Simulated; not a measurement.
# TeAs: a trial structure relaxed, part 2 of 3

Aim: relax TeAs from this start, CrB type (Cmcm, No. 63), and see where it ends.

DFT PBE, scalar-relativistic, plane waves, PAW. Earlier steps stand in the parts before.

## 3. A loose first relaxation (candidate A)

Contents of input.yaml:

```yaml
crystal:
  lattice:
    - [2.1467154601, -5.6641377511, 0.0]
    - [2.1467154601, 5.6641377511, 0.0]
    - [0.0, 0.0, 4.2644212518]
  atoms:
    - { symbol: Te, position: [0.854, 0.146, 0.75] }
    - { symbol: Te, position: [0.146, 0.854, 0.25] }
    - { symbol: As, position: [0.55, 0.45, 0.75] }
    - { symbol: As, position: [0.45, 0.55, 0.25] }
basis:
  ecutwfc: 420
kpoints:
  mp_grid: { grid: [4, 4, 4] }
hamiltonian:
  xc: pbe
scf:
  occupations: { method: gaussian, width: 0.1 }
  lower_state_search: "off"
output:
  forces: true
  stress: true
  eigenvalues: true
relax:
  adjacent_minimum: "off"
  f_tol: 0.04
  max_steps: 70
  cell: { stress_tol: 0.4 }
```

Launch:

```console
$ dft run input.yaml --threads 1 --pin off --max-ram 2560MiB --backend cpu --events-out ev --progress --plain --runs-dir out
```

The program printed:

```text
Warning: RAYON_NUM_THREADS=1 ignored (pool sized by the plan → 1); use --threads N
Engine: dft, x86_64-unknown-linux-gnu
Pseudopotentials: kind: paw
Pseudopotential: Te, paw, valence charge 16, recommended cutoff 420 eV (normal), Te.paw
Pseudopotential: As, paw, valence charge 15, recommended cutoff 420 eV (normal), As.paw
Functional definition: PBE
  parameter kappa = 0.804
  parameter beta = 0.06672455060314922
  exchange = pbe_x(kappa = kappa, mu = beta*pi^2/3)
  correlation = pbe_c(beta = beta)
Crystal: 4 atoms, lattice volume = 103.705 Å³
Basis set: ecut = 420 eV, 2011 PW (Γ), exchange–correlation on 90×90×60 points (8 copies of the dense FFT grid, shifted against one another)
Bands: 38, of which v1, the nominal top of the filled ones, is band 31 counted from 1 (30 counted from 0)
Symmetry: 8 space group operations
Space group: Cmcm (ITA 63), of the structure as read, at distance tolerance 4.7e-5 Å
k-points: 21 of 64
Non-local potential: Te, projectors of the file, l = 0: 2, l = 1: 2, l = 2: 2, l = 3: 2
Non-local potential: As, projectors of the file, l = 0: 2, l = 1: 2, l = 2: 3, l = 3: 1
PAW form: soft (Blöchl's): semilocal exchange-correlation on the pseudo side does not see the compensation charge
PAW one-centre angular grid: Te, 590 points (default); XC on 64 Gauss nodes
PAW one-centre angular grid: As, 590 points (default); XC on 64 Gauss nodes
Initial density: superposition of atomic densities (neutral atoms: chi_scale 0, normalization atom), corrected by the library's trained network
Initial wavefunctions: pseudopotential atomic-orbital guess
Functional: x = pbe(κ = 0.804, μ = 0.2195149727645171), c = pbe(β = 0.06672455060314922)
SCF iter   1: F=—  HF=-23670.074684 eV  |F-HF|=—  |Δ(HF+E_count)|=         —  Δρ=4.48e-3  dr2=3.66e-2  ethr=1.77e-3  ⟨swp⟩=7.2  Hψ=3320  notcnv=0
preconditioner: auto → Kerker (q_TF=auto, 2.504 Å⁻¹)  [metal: Δε(μ)=0.058 eV  Ē_g=9.068 eV  σ=0.100 eV  W_gap=0.31  n_scr=26 (ndim 8)  ℏωp=17.1 eV  f_vac=0.000  D(μ)=4.45/eV (n_scr^D=38)]
SCF iter   2: F=—  HF=-23670.067988 eV  |F-HF|=—  |Δ(HF+E_count)|=   6.70e-3  Δρ=2.37e-3  dr2=8.48e-3  ethr=5.90e-5  ⟨swp⟩=1.0  Hψ=966  notcnv=0  defer=2
SCF iter   3: F=—  HF=-23670.066311 eV  |F-HF|=—  |Δ(HF+E_count)|=   1.68e-3  Δρ=7.17e-4  dr2=8.16e-4  ethr=1.37e-5  ⟨swp⟩=2.4  Hψ=1149  notcnv=0  defer=2
SCF iter   4: F=—  HF=-23670.066134 eV  |F-HF|=—  |Δ(HF+E_count)|=   1.77e-4  Δρ=2.65e-4  dr2=1.22e-4  ethr=1.32e-6  ⟨swp⟩=2.6  Hψ=1191  notcnv=0  defer=2
SCF iter   5: F=—  HF=-23670.066125 eV  |F-HF|=—  |Δ(HF+E_count)|=   8.41e-6  Δρ=8.64e-5  dr2=1.34e-5  ethr=1.97e-7  ⟨swp⟩=2.1  Hψ=1058  notcnv=0  defer=2
SCF iter   6: F=—  HF=-23670.066134 eV  |F-HF|=—  |Δ(HF+E_count)|=   8.65e-6  Δρ=4.25e-5  dr2=2.82e-6  ethr=2.17e-8  ⟨swp⟩=2.0  Hψ=1198  notcnv=0  defer=2
SCF iter   7: F=—  HF=-23670.066134 eV  |F-HF|=—  |Δ(HF+E_count)|=   8.81e-8  Δρ=1.21e-5  dr2=1.94e-7  ethr=4.54e-9  ⟨swp⟩=2.0  Hψ=1205  notcnv=0  defer=2
SCF iter   8: F=-23670.066134 eV  HF=-23670.066134 eV  |F-HF|=4.63e-9  |Δ(HF+E_count)|=   5.56e-8  Δρ=3.48e-6  dr2=2.23e-8  ethr=1.61e-10  ⟨swp⟩=9.2  Hψ=3373  notcnv=0
SCF 1 converged in 8 iterations: F = -23670.066134 eV  dr2 = 2.23e-8
relax step   1: F+E_penalty+E_count = -23670.06613377 eV  Δ(F+E_penalty+E_count) = +0.000e0 eV  max|allowed force component| = 1.088e0 eV/Å  Δτ_max = 0.0000 Å  P = +3.832 GPa  Ω = 103.705 Å³  (8 SCF iters, dr2 threshold 1.00e-7 eV, accepted)
Crystal: 4 atoms, lattice volume = 105.726 Å³
Basis set: ecut = 420 eV, 2051 PW (Γ), exchange–correlation on 90×90×60 points (8 copies of the dense FFT grid, shifted against one another)
Initial density: handed on by an earlier stage of this run
Initial wavefunctions: those handed on with the density
iter 1 solved again at ethr=1.88e-5 eV; its pass at ethr=3.10e-3 eV (dr2=1.17e-2 eV) is discarded
SCF iter   1: F=—  HF=-23670.525187 eV  |F-HF|=—  |Δ(HF+E_count)|=         —  Δρ=3.51e-3  dr2=1.16e-2  ethr=1.88e-5  ⟨swp⟩=2.0  Hψ=4699  notcnv=0
preconditioner: auto → Resta (q_TF=auto, 2.496 Å⁻¹)  ε∞=4.6  [insulator: Δε(μ)=0.108 eV  Ē_g=8.873 eV  σ=0.100 eV  W_gap=0.55  n_scr=26 (ndim 8)  ℏωp=16.9 eV  f_vac=0.001  D(μ)=2.94/eV (n_scr^D=22)  ε∞_Penn≈4.6]
SCF iter   2: F=—  HF=-23670.523499 eV  |F-HF|=—  |Δ(HF+E_count)|=   1.69e-3  Δρ=2.05e-3  dr2=3.95e-3  ethr=1.87e-5  ⟨swp⟩=1.0  Hψ=798  notcnv=0
SCF iter   3: F=—  HF=-23670.522932 eV  |F-HF|=—  |Δ(HF+E_count)|=   5.67e-4  Δρ=2.52e-4  dr2=8.06e-5  ethr=6.37e-6  ⟨swp⟩=2.0  Hψ=1194  notcnv=0
SCF iter   4: F=—  HF=-23670.522816 eV  |F-HF|=—  |Δ(HF+E_count)|=   1.16e-4  Δρ=1.40e-4  dr2=2.20e-5  ethr=1.30e-7  ⟨swp⟩=2.0  Hψ=1237  notcnv=0
SCF iter   5: F=—  HF=-23670.522823 eV  |F-HF|=—  |Δ(HF+E_count)|=   6.77e-6  Δρ=2.86e-5  dr2=9.99e-7  ethr=3.55e-8  ⟨swp⟩=2.0  Hψ=1239  notcnv=0
SCF iter   6: F=-23670.522822 eV  HF=-23670.522822 eV  |F-HF|=7.47e-9  |Δ(HF+E_count)|=   1.85e-7  Δρ=7.41e-6  dr2=5.64e-8  ethr=6.45e-10  ⟨swp⟩=6.7  Hψ=3546  notcnv=0
SCF 2 converged in 6 iterations: F = -23670.522822 eV  dr2 = 5.64e-8
relax step   2: F+E_penalty+E_count = -23670.52282247 eV  Δ(F+E_penalty+E_count) = -4.567e-1 eV  max|allowed force component| = 2.979e-1 eV/Å  Δτ_max = 0.0305 Å  P = +0.253 GPa  Ω = 105.726 Å³  energy of the carried Pulay correction = -3.210e-4 eV  (6 SCF iters, dr2 threshold 4.00e-7 eV, accepted)
Crystal: 4 atoms, lattice volume = 103.746 Å³
iter 1 solved again at ethr=2.11e-5 eV; its pass at ethr=3.10e-3 eV (dr2=1.31e-2 eV) is discarded
SCF iter   1: F=—  HF=-23670.819770 eV  |F-HF|=—  |Δ(HF+E_count)|=         —  Δρ=3.64e-3  dr2=1.29e-2  ethr=2.11e-5  ⟨swp⟩=2.0  Hψ=5084  notcnv=0
preconditioner: auto → Kerker (q_TF=auto, 2.504 Å⁻¹)  [metal: Δε(μ)=0.063 eV  Ē_g=8.918 eV  σ=0.100 eV  W_gap=0.35  n_scr=26 (ndim 8)  ℏωp=17.1 eV  f_vac=0.001  D(μ)=1.99/eV (n_scr^D=12)]
SCF iter   2: F=—  HF=-23670.817732 eV  |F-HF|=—  |Δ(HF+E_count)|=   2.04e-3  Δρ=2.24e-3  dr2=4.99e-3  ethr=2.09e-5  ⟨swp⟩=1.0  Hψ=798  notcnv=0
SCF iter   3: F=—  HF=-23670.816611 eV  |F-HF|=—  |Δ(HF+E_count)|=   1.12e-3  Δρ=2.26e-4  dr2=5.95e-5  ethr=8.05e-6  ⟨swp⟩=2.0  Hψ=1013  notcnv=0
SCF iter   4: F=—  HF=-23670.816636 eV  |F-HF|=—  |Δ(HF+E_count)|=   2.43e-5  Δρ=8.11e-5  dr2=1.09e-5  ethr=9.60e-8  ⟨swp⟩=2.0  Hψ=1243  notcnv=0
SCF iter   5: F=—  HF=-23670.816632 eV  |F-HF|=—  |Δ(HF+E_count)|=   3.39e-6  Δρ=3.67e-5  dr2=4.38e-6  ethr=1.76e-8  ⟨swp⟩=2.0  Hψ=1238  notcnv=0
SCF iter   6: F=—  HF=-23670.816632 eV  |F-HF|=—  |Δ(HF+E_count)|=   6.10e-7  Δρ=1.60e-5  dr2=4.87e-7  ethr=7.06e-9  ⟨swp⟩=2.0  Hψ=1238  notcnv=0
SCF iter   7: F=-23670.816632 eV  HF=-23670.816632 eV  |F-HF|=2.92e-8  |Δ(HF+E_count)|=   1.42e-8  Δρ=4.33e-6  dr2=6.24e-8  ethr=6.45e-10  ⟨swp⟩=6.2  Hψ=3427  notcnv=0
SCF 3 converged in 7 iterations: F = -23670.816632 eV  dr2 = 6.24e-8
relax step   3: F+E_penalty+E_count = -23670.81663154 eV  Δ(F+E_penalty+E_count) = -2.938e-1 eV  max|allowed force component| = 5.112e-2 eV/Å  Δτ_max = 0.0180 Å  P = -0.027 GPa  Ω = 103.746 Å³  energy of the carried Pulay correction = -6.552e-6 eV  (7 SCF iters, dr2 threshold 4.00e-7 eV, accepted)
[... from here on, the SCF cycles and remarks between the steps are left out ...]
relax step   4: F+E_penalty+E_count = -23670.86947642 eV  Δ(F+E_penalty+E_count) = -5.284e-2 eV  max|allowed force component| = 2.883e-2 eV/Å  Δτ_max = 0.0444 Å  P = +0.898 GPa  Ω = 100.855 Å³  energy of the carried Pulay correction = +4.634e-4 eV  (6 SCF iters, dr2 threshold 4.00e-7 eV, accepted)
relax step   5: F+E_penalty+E_count = -23670.87546932 eV  Δ(F+E_penalty+E_count) = -5.993e-3 eV  max|allowed force component| = 1.412e-1 eV/Å  Δτ_max = 0.0256 Å  P = -0.642 GPa  Ω = 104.205 Å³  energy of the carried Pulay correction = -8.000e-5 eV  (7 SCF iters, dr2 threshold 4.00e-7 eV, accepted)
relax step   6: F+E_penalty+E_count = -23670.88210079 eV  Δ(F+E_penalty+E_count) = -6.631e-3 eV  max|allowed force component| = 1.141e-1 eV/Å  Δτ_max = 0.0252 Å  P = -0.086 GPa  Ω = 103.802 Å³  energy of the carried Pulay correction = -1.565e-5 eV  (6 SCF iters, dr2 threshold 4.00e-7 eV, accepted)
relax step   7: F+E_penalty+E_count = -23670.93456425 eV  Δ(F+E_penalty+E_count) = -5.246e-2 eV  max|allowed force component| = 3.185e-1 eV/Å  Δτ_max = 0.0763 Å  P = +1.227 GPa  Ω = 105.007 Å³  energy of the carried Pulay correction = -2.075e-4 eV  (7 SCF iters, dr2 threshold 4.00e-7 eV, accepted)
relax step   8: F+E_penalty+E_count = -23671.00529022 eV  Δ(F+E_penalty+E_count) = -7.073e-2 eV  max|allowed force component| = 7.022e-1 eV/Å  Δτ_max = 0.1945 Å  P = +4.571 GPa  Ω = 110.662 Å³  energy of the carried Pulay correction = -1.080e-3 eV  (7 SCF iters, dr2 threshold 4.00e-7 eV, accepted)
relax step   9: F+E_penalty+E_count = -23671.25242234 eV  Δ(F+E_penalty+E_count) = -2.471e-1 eV  max|allowed force component| = 6.076e-1 eV/Å  Δτ_max = 0.0995 Å  P = +1.618 GPa  Ω = 118.932 Å³  energy of the carried Pulay correction = -2.276e-3 eV  (6 SCF iters, dr2 threshold 4.00e-7 eV, accepted)
relax step  10: F+E_penalty+E_count = -23671.40807786 eV  Δ(F+E_penalty+E_count) = -1.557e-1 eV  max|allowed force component| = 7.309e-1 eV/Å  Δτ_max = 0.1946 Å  P = -2.179 GPa  Ω = 122.506 Å³  energy of the carried Pulay correction = -2.765e-3 eV  (7 SCF iters, dr2 threshold 4.00e-7 eV, accepted)
relax step  11: F+E_penalty+E_count = -23671.55444186 eV  Δ(F+E_penalty+E_count) = -1.464e-1 eV  max|allowed force component| = 1.146e-1 eV/Å  Δτ_max = 0.2000 Å  P = +0.818 GPa  Ω = 119.897 Å³  energy of the carried Pulay correction = -2.409e-3 eV  (7 SCF iters, dr2 threshold 4.00e-7 eV, accepted)
relax step  12: F+E_penalty+E_count = -23671.51423918 eV  Δ(F+E_penalty+E_count) = +4.020e-2 eV  max|allowed force component| = 3.245e-1 eV/Å  Δτ_max = 0.1770 Å  P = -0.795 GPa  Ω = 125.560 Å³  energy of the carried Pulay correction = -3.172e-3 eV  (6 SCF iters, dr2 threshold 4.00e-7 eV, rejected (line search))
relax step  13: F+E_penalty+E_count = -23671.57964344 eV  Δ(F+E_penalty+E_count) = -2.520e-2 eV  max|allowed force component| = 1.035e-1 eV/Å  Δτ_max = 0.0875 Å  P = -0.032 GPa  Ω = 121.588 Å³  energy of the carried Pulay correction = -2.641e-3 eV  (8 SCF iters, accepted)
relax step  14: F+E_penalty+E_count = -23671.58552820 eV  Δ(F+E_penalty+E_count) = -5.885e-3 eV  max|allowed force component| = 6.272e-2 eV/Å  Δτ_max = 0.0614 Å  P = +0.049 GPa  Ω = 123.124 Å³  energy of the carried Pulay correction = -2.849e-3 eV  (6 SCF iters, dr2 threshold 4.00e-7 eV, accepted)
relax step  15: F+E_penalty+E_count = -23671.64572735 eV  Δ(F+E_penalty+E_count) = -6.020e-2 eV  max|allowed force component| = 1.908e-1 eV/Å  Δτ_max = 0.1159 Å  P = -0.358 GPa  Ω = 127.775 Å³  energy of the carried Pulay correction = -3.461e-3 eV  (6 SCF iters, dr2 threshold 2.46e-7 eV, accepted)
relax step  16: F+E_penalty+E_count = -23671.64272222 eV  Δ(F+E_penalty+E_count) = +3.005e-3 eV  max|allowed force component| = 7.625e-1 eV/Å  Δτ_max = 0.1945 Å  P = -0.241 GPa  Ω = 132.100 Å³  energy of the carried Pulay correction = -4.008e-3 eV  (6 SCF iters, dr2 threshold 4.00e-7 eV, rejected (line search))
relax step  17: F+E_penalty+E_count = -23671.70699984 eV  Δ(F+E_penalty+E_count) = -6.127e-2 eV  max|allowed force component| = 2.062e-1 eV/Å  Δτ_max = 0.0542 Å  P = -0.370 GPa  Ω = 127.606 Å³  energy of the carried Pulay correction = -3.439e-3 eV  (8 SCF iters, accepted)
relax step  18: F+E_penalty+E_count = -23671.72148607 eV  Δ(F+E_penalty+E_count) = -1.449e-2 eV  max|allowed force component| = 1.621e-1 eV/Å  Δτ_max = 0.0585 Å  P = +0.006 GPa  Ω = 128.741 Å³  energy of the carried Pulay correction = -3.585e-3 eV  (6 SCF iters, dr2 threshold 4.00e-7 eV, accepted)
relax step  19: F+E_penalty+E_count = -23671.72713169 eV  Δ(F+E_penalty+E_count) = -5.646e-3 eV  max|allowed force component| = 8.102e-3 eV/Å  Δτ_max = 0.0206 Å  P = -0.060 GPa  Ω = 128.402 Å³  energy of the carried Pulay correction = -3.541e-3 eV  (5 SCF iters, dr2 threshold 4.00e-7 eV, accepted)
relax step  20: F+E_penalty+E_count = -23671.76367059 eV  Δ(F+E_penalty+E_count) = -3.654e-2 eV  max|allowed force component| = 1.143e-2 eV/Å  Δτ_max = 0.0000 Å  P = +0.425 GPa  Ω = 128.402 Å³  stress off target by 9.93e-1 GPa  SCF on the basis re-selected at this cell (its energy is not comparable with the rows above)  (6 SCF iters)
relax step  21: F+E_penalty+E_count = -23671.76912835 eV  Δ(F+E_penalty+E_count) = -5.458e-3 eV  max|allowed force component| = 1.985e-2 eV/Å  Δτ_max = 0.0063 Å  P = +0.118 GPa  Ω = 129.997 Å³  energy of the carried Pulay correction = -1.970e-4 eV  (5 SCF iters, dr2 threshold 4.00e-7 eV, accepted)
iter 1 solved again at ethr=2.22e-7 eV; its pass at ethr=3.10e-3 eV (dr2=1.37e-4 eV) is discarded
SCF iter   1: F=—  HF=-23671.768852 eV  |F-HF|=—  |Δ(HF+E_count)|=         —  Δρ=1.12e-4  dr2=4.07e-7  ethr=2.22e-7  ⟨swp⟩=3.2  Hψ=5162  notcnv=0
preconditioner: auto → LDOS  [metal: Δε(μ)=0.070 eV  Ē_g=9.010 eV  σ=0.100 eV  W_gap=0.38  n_scr=30 (ndim 8)  ℏωp=15.3 eV  f_vac=0.069  D(μ)=1.16/eV (n_scr^D=4)  β→1.0]
SCF iter   2: F=—  HF=-23671.769312 eV  |F-HF|=—  |Δ(HF+E_count)|=   4.61e-4  Δρ=3.68e-6  dr2=2.04e-8  ethr=6.56e-10  ⟨swp⟩=2.6  Hψ=1472  notcnv=0
SCF iter   3: F=—  HF=-23671.769312 eV  |F-HF|=—  |Δ(HF+E_count)|=   2.26e-8  Δρ=2.32e-6  dr2=1.79e-8  ethr=4.13e-12  ⟨swp⟩=8.4  Hψ=3729  notcnv=0
SCF iter   4: F=-23671.769312 eV  HF=-23671.769312 eV  |F-HF|=8.26e-10  |Δ(HF+E_count)|=   1.70e-8  Δρ=5.51e-7  dr2=3.24e-10  ethr=4.13e-12  ⟨swp⟩=3.1  Hψ=2948  notcnv=0
SCF 22 converged in 4 iterations: F = -23671.769312 eV  dr2 = 3.24e-10
relax step  22: F+E_penalty+E_count = -23671.76931247 eV  Δ(F+E_penalty+E_count) = -1.841e-4 eV  max|allowed force component| = 1.987e-2 eV/Å  Δτ_max = 0.0000 Å  P = +0.116 GPa  Ω = 129.997 Å³  stress off target by 2.40e-1 GPa  SCF on the basis re-selected at this cell (its energy is not comparable with the rows above)  (4 SCF iters)
basis re-selected at this cell: Δ(F+E_penalty+E_count) = -1.841e-4 eV, ΔP = -0.001 GPa vs the last step (what re-selecting the basis moved, of the pressure what is left beyond the Pulay correction that the steps carried, after the strain that the cell walked since its last selection, with what the two solves' SCF thresholds leave and, on support functions, any second-order correction that the steps lacked; it is no measure of the basis error at this ecutwfc). This SCF's stress stands 2.40e-1 GPa from its target on what of the cell is left free (relax.cell.stress_tol is 4.00e-1 GPa) and its largest allowed force component is 1.99e-2 eV/Å (relax.f_tol is 4.00e-2 eV/Å): within both
SCF converged after 4 iterations
Free energy (F): -23671.769312 eV
Harris-Foulkes:  -23671.769312 eV  (|F-HF|=8.26e-10)
Internal energy: -23671.763501 eV  (E = F + TS)
E sigma→0 (E₀):  -23671.766407 eV
Entropy (-TS):   -0.005811 eV (-1.453 meV/atom)
Fermi energy:    7.663020 eV
--- Per-component energies (eV) ---
  E_band       = -1138.355445
  E_kinetic    = 562.690624
  E_local      = -7067.505690  (includes V_loc(G=0)·N_el)
  E_nonlocal   = -1962.042456
  E_hartree    = 3992.824515
  E_xc         = -404.995576
  E_vxc        = -363.768937  (∫ρ·V_xc dr)
  E_paw        = -12993.442645  (= ΣΔE_a)
  E_vpaw       = -293.379455  (= ΣTr[D̂ρ^β])
  E_aug_tail   = -0.000376  (compensation charges beyond the density's cutoff)
  E_ewald      = -5799.291898
  E_smearing   = -0.005811  (= −TS)
  E_closure    = 0.000000  (closes the sum)
  Σ components = -23671.769312   (vs F -23671.769312, Δ=0.00e0)
--- Forces (eV/Å), atoms counted from 1 ---
  atom   1  Te     0.00000000    -0.01987200     0.00000000
  atom   2  Te     0.00000000     0.01987200     0.00000000
  atom   3  As     0.00000000     0.01427656     0.00000000
  atom   4  As     0.00000000    -0.01427656     0.00000000
  max |Σ_I F_I| component: 0.00e0 eV/Å
--- Stress (GPa, compression-positive) ---
        0.026513       0.000000       0.000000
        0.000000       0.082818       0.000000
        0.000000       0.000000       0.240041
  P = ⅓ Tr σ = 0.1165 GPa (1.165 kbar)
--- Band table (eV; the first three rows and the last of 21) ---
  k-point 0: bands = ["-29.7980", "-29.7961", "-29.7934", "-29.7923", "-29.6330", "-29.6300", "-29.5528", "-29.5495", "-29.5255", "-29.5242", "-29.0285", "-29.0032", "-28.9705", "-28.9640", "-28.9391", "-28.9382", "-28.9276", "-28.9227", "-28.9186", "-28.8973", "-6.5416", "-4.7313", "-2.5336", "0.0031", "2.0639", "3.4868", "4.3186", "4.8284", "4.9077", "5.9466", "6.4636", "7.3702", "7.9764", "9.4834", "9.7015", "12.2234", "12.4869", "12.9342"]
  k-point 1: bands = ["-29.7977", "-29.7964", "-29.7932", "-29.7924", "-29.6326", "-29.6304", "-29.5524", "-29.5500", "-29.5252", "-29.5244", "-29.0205", "-28.9986", "-28.9756", "-28.9745", "-28.9388", "-28.9380", "-28.9319", "-28.9290", "-28.9090", "-28.8937", "-6.3096", "-5.0235", "-2.3360", "-0.8463", "2.7722", "3.6389", "4.2438", "4.2507", "5.6586", "6.2716", "6.5212", "7.5583", "7.8427", "9.3016", "9.3475", "11.4317", "13.0997", "13.9261"]
  k-point 2: bands = ["-29.7971", "-29.7971", "-29.7928", "-29.7928", "-29.6315", "-29.6315", "-29.5512", "-29.5512", "-29.5248", "-29.5248", "-28.9990", "-28.9990", "-28.9874", "-28.9874", "-28.9382", "-28.9382", "-28.9333", "-28.9333", "-28.8969", "-28.8969", "-5.7003", "-5.7003", "-1.7692", "-1.7692", "3.3541", "3.3541", "3.9796", "3.9796", "6.9325", "6.9325", "7.0210", "7.0210", "8.7326", "8.7326", "9.0916", "9.0916", "14.6707", "14.6707"]
  k-point 20: bands = ["-29.7971", "-29.7971", "-29.7928", "-29.7928", "-29.6315", "-29.6315", "-29.5512", "-29.5512", "-29.5248", "-29.5248", "-28.9990", "-28.9990", "-28.9874", "-28.9874", "-28.9382", "-28.9382", "-28.9332", "-28.9332", "-28.8969", "-28.8969", "-5.6553", "-5.6553", "-2.0035", "-2.0035", "3.9448", "3.9448", "4.5552", "4.5552", "5.1953", "5.1953", "8.0757", "8.0757", "8.9289", "8.9289", "9.3952", "9.3952", "12.6996", "12.6996"]
--- Relaxed structure (20 steps of the walk, 18 accepted, 2 SCFs on fresh bases) ---
  F+E_penalty+E_count = -23671.76931247 eV   max|allowed force component| = 1.987e-2 eV/Å   (the final SCF, on the basis selected at the relaxed cell)
  cell:  # Å, volume = 129.9972 Å³
    - [2.0754628474246397, -6.115883006680597, 0.0]
    - [2.0754628474246397, 6.115883006680597, 0.0]
    - [0.0, 0.0, 5.120706058567608]
  atoms:
    - { symbol: Te, position: [0.8359469347000157, 0.16405306529998437, 0.7500000000000001] }
    - { symbol: Te, position: [0.16405306529998437, 0.8359469347000157, 0.25] }
    - { symbol: As, position: [0.4718179792817598, 0.5281820207182404, 0.7500000000000001] }
    - { symbol: As, position: [0.5281820207182404, 0.4718179792817598, 0.25] }
```

Wall time 1.7 min (1 thread of Intel Xeon Platinum 8488C (Sapphire Rapids), shared host); peak memory 0.49 GiB.

Step by step:

| step | E - E(step 1) (eV/cell) | largest force component (eV/Å) | pressure (GPa) | volume (Å³) |
| --- | --- | --- | --- | --- |
| 1 | 0.0000 | 1.0876 | 3.83 | 103.70 |
| 2 | -0.4567 | 0.2979 | 0.25 | 105.73 |
| 3 | -0.7505 | 0.0511 | -0.03 | 103.75 |
| 4 | -0.8033 | 0.0288 | 0.90 | 100.85 |
| 5 | -0.8093 | 0.1412 | -0.64 | 104.20 |
| 6 | -0.8160 | 0.1141 | -0.09 | 103.80 |
| 7 | -0.8684 | 0.3185 | 1.23 | 105.01 |
| 8 | -0.9392 | 0.7022 | 4.57 | 110.66 |
| 9 | -1.1863 | 0.6076 | 1.62 | 118.93 |
| 10 | -1.3419 | 0.7309 | -2.18 | 122.51 |
| 11 | -1.4883 | 0.1146 | 0.82 | 119.90 |
| 12 | -1.4481 | 0.3245 | -0.79 | 125.56 |
| 13 | -1.5135 | 0.1035 | -0.03 | 121.59 |
| 14 | -1.5194 | 0.0627 | 0.05 | 123.12 |
| 15 | -1.5796 | 0.1908 | -0.36 | 127.78 |
| 16 | -1.5766 | 0.7625 | -0.24 | 132.10 |
| 17 | -1.6409 | 0.2062 | -0.37 | 127.61 |
| 18 | -1.6554 | 0.1621 | 0.01 | 128.74 |
| 19 | -1.6610 | 0.0081 | -0.06 | 128.40 |
| 20 | -1.6975 | 0.0114 | 0.43 | 128.40 |
| 21 | -1.7030 | 0.0199 | 0.12 | 130.00 |
| 22 | -1.7032 | 0.0199 | 0.12 | 130.00 |

Step 1 is the start. Steps 20, 22 each repeat the geometry before them on a plane-wave basis chosen anew, so the energy can jump there without any move. Steps 12, 16 were tried and not accepted.

Lengths and angles in the start's conventional setting:

|  | before | after | change |
| --- | --- | --- | --- |
| a (Å) | 4.293 | 4.151 | -3.3 % |
| b (Å) | 11.328 | 12.232 | +8.0 % |
| c (Å) | 4.264 | 5.121 | +20.1 % |
| volume (Å³/atom) | 25.93 | 32.50 | +25.4 % |
| shortest distance (Å) | 2.414 | 2.652 | +9.8 % |
| space group (0.01 Å) | Cmcm | Cmcm | same |

The end holds layers, chains or molecules that no bond joins, and this functional has no dispersion term, so the space between them comes out too large.

The run keeps the 8 symmetry operations of the start, so it could not have lowered the symmetry.

[end of part 2 of 3]
